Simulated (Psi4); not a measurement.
# M06-2X/def2-QZVPP (density fitting, core potential, sweep point 6) run of InH2F (SMILES [F][InH2])

Aim: the vertical ionisation energy of InH2F at M06-2X/def2-QZVPP (density fitting, core potential, sweep point 6), from 2 runs. 

Program for the calculation: Psi4 1.11.

### Step 1. The structure to begin with

InH2F: 4 atoms, total charge 0, spin state singlet. SMILES: `[F][InH2]`. The coordinates come from a PBE0-D4/def2-TZVP relaxation.

Bond lengths: F1–In2 1.961 Å, In2–H3 1.702 Å, In2–H4 1.702 Å. Angles: F1–In2–H3 110.4°, F1–In2–H4 110.4°, H3–In2–H4 139.2°.

### Step 2. A single-point energy at M06-2X/def2-QZVPP (density fitting, core potential, sweep point 6)

calc.in reads:

```
memory 1600 MB

molecule {
  0 1
  F     -1.631800    -0.629400     0.188600
  In     0.194400     0.052300    -0.026300
  H      1.304300    -0.965100     0.767900
  H      0.188600     1.481900    -0.950400
  symmetry c1
}

set {
  puream true
  scf_type df
  dft_radial_points 99
  dft_spherical_points 590
}

e_tot, wfn = energy("m06-2x/def2-QZVPP", return_wfn=True)
print_variables()
```

Started as:

```console
$ psi4 calc.in calc.out -n 1
```

calc.out:

```text
[...]
    !!!  WARNING: ECP capability is in beta. Please check occupations closely.  !!!
[...]
  Running in c1 symmetry.
[...]
  Nuclear repulsion =   67.384355870191271
[...]
  Multiplicity = 1
[...]
  Nalpha       = 16
  Nbeta        = 16
[...]
    Number of basis functions: 199
[...]
   @DF-RKS iter   1:  -290.97181247549651   -1.13715e+00   3.40024e-03 DIIS/ADIIS
[...]
   @DF-RKS iter   8:  -291.13005860655119   -4.31390e-08   3.53849e-07 DIIS
[...]
    Orbital Energies [Eh]
    ---------------------
    Doubly Occupied:
       1A    -25.151680     2A     -4.902300     3A     -3.285569
       4A     -3.274734     5A     -3.273670     6A     -1.225755
       7A     -0.906730     8A     -0.900438     9A     -0.897403
      10A     -0.894305    11A     -0.892249    12A     -0.514095
      13A     -0.447859    14A     -0.441259    15A     -0.416687
      16A     -0.367042
[...]
  @DF-RKS Final Energy:  -291.13005860655119
   => Energetics <=
    Nuclear Repulsion Energy =             67.3843558701912713
    One-Electron Energy =                -610.3749299711398635
    Two-Electron Energy =                 265.3619125476998875
    DFT Exchange-Correlation Energy =     -13.5013970533024779
    Empirical Dispersion Energy =           0.0000000000000000
    VV10 Nonlocal Energy =                  0.0000000000000000
    Total Energy =                       -291.1300586065511879
[...]
 Multipole Moments:
 ------------------------------------------------------------------------------------
     Multipole            Electronic (a.u.)      Nuclear  (a.u.)        Total (a.u.)
 ------------------------------------------------------------------------------------
 L = 1.  Multiply by 2.5417464519 to convert [e a0] to [Debye]
 Dipole X            :         15.2201932          -14.0316850            1.1885082
 Dipole Y            :          5.6814200           -5.2377961            0.4436239
 Dipole Z            :         -1.7910965            1.6512309           -0.1398656
 Magnitude           :                                                    1.2762901
[...]
```

Run time: 32 s. Hardware: 1 thread of Intel Xeon Platinum 8488C (Sapphire Rapids), shared host; peak memory 1.1 GiB.

### Step 3. The doublet cation at the same level

calc.inp reads:

```
memory 1.6 GB

molecule mol {
  1 2
  F     -1.631800    -0.629400     0.188600
  In     0.194400     0.052300    -0.026300
  H      1.304300    -0.965100     0.767900
  H      0.188600     1.481900    -0.950400
  symmetry c1
}

set {
  basis def2-QZVPP
  reference uks
  puream true
  scf_type df
  dft_radial_points 99
  dft_spherical_points 590
  maxiter 150
}

E = energy("m06-2x")
print_variables()
```

Started as:

```console
$ psi4 -n 1 calc.inp calc.out
```

calc.out:

```text
[...]
    !!!  WARNING: ECP capability is in beta. Please check occupations closely.  !!!
[...]
  Running in c1 symmetry.
[...]
  Nuclear repulsion =   67.384355870191271
[...]
  Multiplicity = 2
[...]
  Nalpha       = 16
  Nbeta        = 15
[...]
    Number of basis functions: 199
[...]
   @DF-UKS iter   1:  -290.56652520106917   -7.31867e-01   3.21029e-03 ADIIS/DIIS
[...]
   @DF-UKS iter  10:  -290.71031710287798   -6.62845e-08   9.87601e-07 DIIS
[...]
   @S^2 Observed:                7.812171588E-01
[...]
    Orbital Energies [Eh]
    ---------------------
    Alpha Occupied:
       1A    -25.413051     2A     -5.184678     3A     -3.563853
       4A     -3.562077     5A     -3.555091     6A     -1.478799
       7A     -1.193162     8A     -1.180425     9A     -1.180205
      10A     -1.175483    11A     -1.170103    12A     -0.792695
      13A     -0.719482    14A     -0.686366    15A     -0.685332
      16A     -0.678582
    Alpha Virtual:
      17A     -0.272912    18A     -0.246491    19A     -0.193891
      20A     -0.126783    21A     -0.107486    22A     -0.088562
      23A     -0.087290    24A     -0.083163    25A     -0.059727
[...]
  @DF-UKS Final Energy:  -290.71031710287798
   => Energetics <=
    Nuclear Repulsion Energy =             67.3843558701912713
    One-Electron Energy =                -601.6805528984343709
    Two-Electron Energy =                 256.9283832771067750
    DFT Exchange-Correlation Energy =     -13.3425033517416676
    Empirical Dispersion Energy =           0.0000000000000000
    VV10 Nonlocal Energy =                  0.0000000000000000
    Total Energy =                       -290.7103171028779798
[...]
 Multipole Moments:
 ------------------------------------------------------------------------------------
     Multipole            Electronic (a.u.)      Nuclear  (a.u.)        Total (a.u.)
 ------------------------------------------------------------------------------------
 L = 1.  Multiply by 2.5417464519 to convert [e a0] to [Debye]
 Dipole X            :         15.7895334          -14.0316850            1.7578484
 Dipole Y            :          5.8955185           -5.2377961            0.6577224
 Dipole Z            :         -1.8590831            1.6512309           -0.2078522
 Magnitude           :                                                    1.8883411
[...]
```

Wall time 64 s (1 thread of Intel Xeon Platinum 8488C (Sapphire Rapids), shared host); peak memory 1.1 GiB.

### Step 4. Summary of results

Level: M06-2X/def2-QZVPP (density fitting, core potential, sweep point 6).

| quantity | value |
| --- | --- |
| singlet InH2F: total energy | -291.13006 Eh |
| singlet InH2F: dipole moment | 3.24 D |
| singlet InH2F: HOMO energy | -9.99 eV |
| singlet InH2F: LUMO energy | -1.44 eV |
| singlet InH2F: HOMO–LUMO gap | 8.55 eV |
| doublet cation: total energy | -290.71032 Eh |
| doublet cation: HOMO energy (highest over α and β) | -17.58 eV |
| doublet cation: LUMO energy (lowest over α and β) | -12.85 eV |
| doublet cation: ⟨S²⟩ | 0.781 |
| vertical ionisation energy (to the doublet cation) | 11.422 eV |

In words: Removing an electron at fixed nuclei costs 11.42 eV (1102 kJ/mol). −ε(HOMO) before ionisation, 9.99 eV, is 1.43 eV below this ionisation energy.
